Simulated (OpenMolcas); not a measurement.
# A workflow on O

Wanted: a series of 9 runs (ROHF/cc-pVTZ, CASSCF(6,4)/cc-pVTZ, CASPT2(6,4)/cc-pVTZ, CASPT2[IPEA 0](6,4)/cc-pVTZ, SC-NEVPT2(6,4)/cc-pVTZ, PC-NEVPT2(6,4)/cc-pVTZ, MC-PDFT[tPBE](6,4)/cc-pVTZ, MC-PDFT[ftPBE](6,4)/cc-pVTZ, and more) of O. 

The calculation is run with OpenMolcas 26.06.

## (1) The energy at ROHF/cc-pVTZ (run 1)

step1.input reads:

```
>>> EXPORT MOLCAS_PRINT=2

&GATEWAY
  BasLib
  $CurrDir
  Coord
  1
  angstrom
  O        0.000000       0.000000       0.000000
  Basis
  cc-pVTZ
  Group
  NoSym

&SEWARD

&SCF
  UHF
  Spin
  3
  PrOrbitals
  0

&RASSCF
  FileOrb
  $Project.UnaOrb
  Spin
  3
  Nactel
  2 0 0
  Inactive
  3
  Ras2
  2
  OutOrbitals
  Canonical
  OrbListing
  Nothing
```

The basis set cc-pVTZ is read from a file made from the Basis Set Exchange's data (not shown).

Started as:

```sh
$ export MOLCAS_MEM=1860
$ pymolcas step1.input > step1.log
```

Output:

```text
--- Start Module: gateway ---

                                              &GATEWAY

                       available to each process: 1.9 GB of memory, 1 thread

 Basis Set     1 Label: O.CC-PVTZ
 Basis set is read from library:.
 basistype.tbl is not found

++    Symmetry information:
      ---------------------

                    Character Table for C1

                             E
                    a        1  x, y, xy, Rz, z, xz, Ry, yz, Rx, I
--

++    Basis set information:
      ----------------------

      Basis set label: O.CC-PVTZ.........

      Electronic valence basis set:
      ------------------
      Associated Effective Charge   8.000000 au
      Associated Actual Charge      8.000000 au
      Nuclear Model: Point charge

      Shell  nPrim  nBasis  Cartesian Spherical Contaminant
         s      10       4        X
         p       5       3        X
         d       2       2                 X
         f       1       1                 X
--

++    Molecular structure info:
      -------------------------

                    ************************************************
                    **** Cartesian Coordinates / bohr, angstrom ****
                    ************************************************

     Center  Label                x              y              z                     x              y              z
        1      O1               0.000000       0.000000       0.000000              0.000000       0.000000       0.000000
--

            Nuclear Potential Energy              0.00000000 au

--- Stop Module: gateway /rc=_RC_ALL_IS_WELL_ ---

--- Start Module: seward ---

                                              &SEWARD

                       available to each process: 1.9 GB of memory, 1 thread

               SEWARD will generate:
                  Multipole Moment integrals up to order  2
                  Kinetic Energy integrals
                  Nuclear Attraction integrals (point charge)
                  One-Electron Hamiltonian integrals
                  Velocity integrals
                  Orbital angular momentum around (  0.0000   0.0000   0.0000 )
                  Velocity quadrupole around (  0.0000   0.0000   0.0000 )
                  Two-Electron Repulsion integrals

                   Integrals are discarded if absolute value <: 1.00E-14
                   Integral cutoff threshold is set to       <: 1.00E-16

            Nuclear Potential Energy              0.00000000 au

      Basis set specifications :
      Symmetry species         a
      Basis functions           30

--- Stop Module: seward /rc=_RC_ALL_IS_WELL_ ---

--- Start Module: scf ---

                                                &SCF

                       available to each process: 1.9 GB of memory, 1 thread

++    Input section:
      --------------

      Header of the integral files:

      Cartesian coordinates in angstrom:
      -----------------------------------------------------
      No.  Label        X            Y            Z
      -----------------------------------------------------
       1   O1         0.00000000   0.00000000   0.00000000
      -----------------------------------------------------
      Nuclear repulsion energy =    0.00000000
--

++    Orbital specifications:
      -----------------------

      Symmetry species               1
                                     a
      Frozen orbitals                0
      Start temperature = 0.500
      End temperature   = 0.010
      Temperature Factor= 0.460
      Deleted orbitals               0
      Total number of orbitals      30
      Number of basis functions     30
--

      Molecular charge                           0.000

++    Optimization specifications:
      ----------------------------

      SCF Algorithm: Conventional USCF
      D(i)-D(i-1) density differences are used
      Number of density matrices in core                 5
      Maximum number of NDDO SCF iterations            400
      Maximum number of HF SCF iterations              400
      Threshold for SCF energy change             1.00E-09
      Threshold for density matrix                1.00E-04
      Threshold for Fock matrix                   1.50E-04
      Threshold for linear dependence             1.00E-09
      Threshold at which DIIS is turned on        1.50E-01
      Maximum depth in the DIIS procedure                5
      Maximum depth in the BFGS Hessian update          30
      Threshold at which QNR/C2DIIS is turned on  7.50E-02
      Threshold for Norm(delta) (QNR/C2DIIS)      1.00E-03
      All orbitals punched on: UHFORB
--

      Input vectors read from INPORB
      Orbital file label: *Guess orbitals

++ Convergence information
                               UHF SCF        iterations: Energy and convergence statistics

Iter     Tot. SCF        One-elec.       Two-elec.     Energy      Max Dij or  Max Fij      DNorm      TNorm      AccCon     Time
         Energy          Energy          Energy        Change      Delta Norm                                                in Sec.
   1   -74.270835543  -102.843082785    28.572247241   0.00E+00    9.41E-02*   1.15E+00*    3.77E+00   3.77E+01   None         0.
   2   -74.286793996  -102.248195671    27.961401676  -1.60E-02*   5.28E-02*   4.73E-02*    9.40E-01   3.74E+01   EDIIS        0.
   3   -74.595198041  -103.226194545    28.630996505  -3.08E-01*   3.39E-02*   4.80E-02*    5.17E-01   3.79E+01   EDIIS        0.
[... 10 lines of this table left out ...]
  14   -74.810579412  -103.248504047    28.437924634  -3.03E-03*   3.34E-02*   2.15E-02*    1.83E-01   3.79E+01   EDIIS        0.

[... 12 lines left out ...]
       Convergence after  21 Iterations
[... 3 lines left out ...]
 *                                             SCF/KS-DFT Program, Final results                                             *
 *                                                       Final Results                                                       *
[... 37 lines left out ...]
      Title: Natural orbitals
[... 30 lines left out ...]
      Dipole Moment (debye):
[... 30 lines left out ...]
      Nuclear repulsion energy =    0.00000000
[... 15 lines left out ...]
++    Orbital specifications:
      -----------------------

      Symmetry species                           1
                                                 a
      Frozen orbitals                            0
      Inactive orbitals                          3
      Active orbitals                            2
      RAS1 orbitals                              0
      RAS2 orbitals                              2
      RAS3 orbitals                              0
      Secondary orbitals                        25
      Deleted orbitals                           0
      Number of basis functions                 30
--

++    CI expansion specifications:
      ----------------------------

      Number of CSFs                             1
      Number of determinants                     1
      Number of root(s) required                 1
      Root chosen for geometry opt.              1
      CI root used                               1

      highest root included in the CI            1
      max. size of the explicit Hamiltonian      1
--

++    Optimization specifications:
      ----------------------------

      RASSCF algorithm: Conventional
      Maximum number of macro iterations       200
      Maximum number of SX iterations          100
      Threshold for RASSCF energy            1.000E-08
      Threshold for max MO rotation          1.000E-01
      Threshold for max BLB element          1.000E-04
      Level shift parameter                  5.000E-01
      Make Quasi-Newton update
--

      The MO-coefficients are taken from the file:
      step1.UnaOrb
      Title:UHF natural orbitals

      Total molecular charge    0.00

      ************************************************************************************************************************
      *                                            Wave function control section                                             *
      ************************************************************************************************************************

                                         RASSCF iterations: Energy and convergence statistics
                                         ----------------------------------------------------

          iter iter root      energy       change     param      element    value   shift minimum  type update hh:mm:ss
 Nr of preliminary CI iterations:   1
        1   1    8    1   -74.80557222    0.00E+00  -3.84E-03    3   6 1  7.98E-03*  0.20   0.00    SX    NO    0:00:00
        2   1    8    1   -74.80563688   -6.47E-05*  7.07E-04    3   6 1  3.00E-03*  0.20   0.00    SX    NO    0:00:00
        3   1    7    1   -74.80564338   -6.50E-06*  3.80E-04    2   7 1  6.21E-04*  0.20   0.00    SX    NO    0:00:00
        4   1    6    1   -74.80564426   -8.76E-07* -1.25E-04    2   7 1  3.98E-04*  0.20   0.00    SX    NO    0:00:00
        5   1    5    1   -74.80564439   -1.37E-07* -8.18E-05    2   7 1  1.51E-04*  0.20   1.66    LS   YES    0:00:00
        6   1    6    1   -74.80564442   -2.56E-08* -2.25E-05    3   6 1 -7.25E-05   0.20   1.00    QN   YES    0:00:00
        7   1    5    1   -74.80564442   -2.92E-09   4.47E-06    2   7 1  1.65E-05   0.20   0.93    QN   YES    0:00:00
      Convergence after  7 iterations
        8   1    5    1   -74.80564442   -2.24E-10   4.47E-06    2   7 1  3.64E-06   0.20   0.93    QN   YES    0:00:00

      ************************************************************************************************************************
                                                      Wave function printout:
                       occupation of active orbitals, and spin coupling of open shells (u,d: Spin up or down)
      ************************************************************************************************************************

      Note: transformation to natural orbitals
      has been made, which may change the order of the CSFs.

      printout of CI-coefficients larger than  0.05 for root  1
      energy=     -74.805644
      conf/sym  11     Coeff  Weight
             1  uu   1.00000 1.00000

      Natural orbitals and occupation numbers for root  1
      sym 1:   1.000000   1.000000

      ************************************************************************************************************************
      *                                                    Final results                                                     *
      ************************************************************************************************************************

++    Final optimization conditions:
      ------------------------------

      Average CI energy                             -74.80564442
      RASSCF energy for state  1                    -74.80564442
      Super-CI energy                                -0.00000000
      RASSCF energy change                           -0.00000000
      Max change in MO coefficients              -7.484E-06
      Max non-diagonal density matrix element     4.473E-06
      Maximum BLB matrix element                  3.637E-06
      (orbital pair   2,   7 in symmetry   1)
      Norm of electronic gradient            6.249E-06
--

      Final state energy(ies):
      ------------------------

::    RASSCF root number  1 Total energy:    -74.80564442
      Von Neumann Entropy (Root   1) =  1.00000

      Mulliken population analysis for root number:  1
      -----------------------------------------------

++    Molecular charges:
      ------------------

      Mulliken charges per centre
      ---------------------------

                O1
      Total    8.0000

      N-E     -0.0000

      Total electronic charge=    8.000000

      Total            charge=   -0.000000
--

      Expectation values of various properties for root number:  1
      -----------------------------------------------------------

++    Molecular properties:
      ---------------------

      Charge (e):
                      =   -0.0000
      Dipole Moment (debye):
      Origin of the operator (angstrom)=    0.0000    0.0000    0.0000
                   X=  1.2336E-13               Y= -2.3991E-14               Z=  2.5172E-13           Total=  2.8135E-13
      Quadrupole Moment (debye*angstrom):
      Origin of the operator (angstrom)=    0.0000    0.0000    0.0000
                  XX= -5.7060E+00              XY=  1.0654E-02              XZ=  2.6091E-01              YY= -4.5676E+00
                  YZ= -2.4417E-03              ZZ= -4.6273E+00
      In traceless form (debye*angstrom)
                  XX= -1.1085E+00              XY=  1.5982E-02              XZ=  3.9136E-01              YY=  5.9904E-01
                  YZ= -3.6625E-03              ZZ=  5.0951E-01
--

      Mulliken spin population analysis for root number:  1
      ---------------------------------------------------

++    Molecular charges:
      ------------------

      Mulliken spin population per centre
      ---------------------------

                O1
      Total    2.0000

      Total electronic spin=    2.000000
--

      Canonical orbitals are written to the RASORB file
      Natural orbitals for root   1 are written to the RASORB.1 file
      Spin density orbitals for root   1 are written to the SPDORB.1 file

--- Stop Module: rasscf /rc=_RC_ALL_IS_WELL_ ---

.##################.
.# Happy landing! #.
.##################.

    Timing: Wall=1.83 User=1.36 System=0.45
```

It took 2 s on 1 thread of Intel Xeon 6975P-C (Granite Rapids), shared host; peak memory 0.37 GiB.

## (2) The O atom: the energy at CASSCF(6,4)/cc-pVTZ (run 2)

step2.input reads:

```
* O CASSCF
>>> EXPORT MOLCAS_PRINT=2
&GATEWAY
BasLib=$CurrDir
Coord
1
angstrom
O        0.000000       0.000000       0.000000
Basis=cc-pVTZ
Group=NoSym
&SEWARD
&RASSCF
FileOrb=$CurrDir/step1.RasOrb
Spin=3
Nactel=6 0 0
Inactive=1
Ras2=4
OrbListing=Nothing
OrbAppear=Compact
```

The basis set cc-pVTZ is read from a file made from the Basis Set Exchange's data (not shown).

Run the same way, it converges to -74.80564 Eh (log not shown).

Runs 3 to 8 aren't shown in full; the table further down has their settings and results.

## (3) The O atom: the energy at MRCI(6,4)/cc-pVTZ (run 9)

step9.input reads:

```
* O MRCI

&GATEWAY
 BASLIB
 $CurrDir
 COORD
 1
 angstrom
 O        0.000000       0.000000       0.000000
 BASIS
 cc-pVTZ
 GROUP
 NoSym

&SEWARD

&RASSCF
 FILEORB
 $CurrDir/step2.RasOrb
 SPIN
 3
 NACTEL
 6 0 0
 INACTIVE
 1
 RAS2
 4
 ORBLISTING
 Nothing
 ORBAPPEAR
 Compact

&MOTRA
 LUMORB
 FROZEN
 1

&GUGA
 ELECTRONS
 6
 SPIN
 3
 INACTIVE
 0
 ACTIVE
 4
 CIALL
 1

&MRCI
 SDCI
```

The basis set cc-pVTZ is read from a file made from the Basis Set Exchange's data (not shown).

Run the same way, it converges to -74.96873 Eh (log not shown).

## (4) All runs side by side

| run | level | active rule | inactive | energy (Eh) | dipole moment (D) of the reference | wall time |
| --- | --- | --- | --- | --- | --- | --- |
| 1 | ROHF/cc-pVTZ | – | – | -74.805644 | 0.00 | 2 s |
| 2 | CASSCF(6,4)/cc-pVTZ | full valence | 1 | -74.805644 | 0.00 | 1.8 s |
| 3 | CASPT2(6,4)/cc-pVTZ | full valence | 1 | -74.959608 | 0.00 | 1.4 s |
| 4 | CASPT2[IPEA 0](6,4)/cc-pVTZ | full valence | 1 | -74.964595 | 0.00 | 1.6 s |
| 5 | SC-NEVPT2(6,4)/cc-pVTZ | full valence | 1 | -74.944490 | 0.00 | 1.6 s |
| 6 | PC-NEVPT2(6,4)/cc-pVTZ | full valence | 1 | -74.944758 | 0.00 | 1.8 s |
| 7 | MC-PDFT[tPBE](6,4)/cc-pVTZ | full valence | 1 | -74.990108 | 0.00 | 1.7 s |
| 8 | MC-PDFT[ftPBE](6,4)/cc-pVTZ | full valence | 1 | -75.014211 | 0.00 | 1.4 s |
| 9 | MRCI(6,4)/cc-pVTZ | full valence | 1 | -74.968729 | 0.00 | 1.4 s |

## (5) Outcome

| quantity | value |
| --- | --- |
| O atom, run 9: total energy | -74.96873 Eh |
| O atom, run 9: dipole moment (CASSCF density) | 0.00 D |

What this shows: Below the ROHF energy at the same shape and in the same basis (cc-pVTZ): CASSCF(6,4) +0.0 mEh; CASPT2(6,4) -154.0 mEh; CASPT2[IPEA 0](6,4) -159.0 mEh; SC-NEVPT2(6,4) -138.8 mEh; PC-NEVPT2(6,4) -139.1 mEh; MRCI(6,4) -163.1 mEh. Active-space methods hold only the correlation inside their space unless a perturbation or CI step follows. All runs together took 15 s, the longest 2 s.
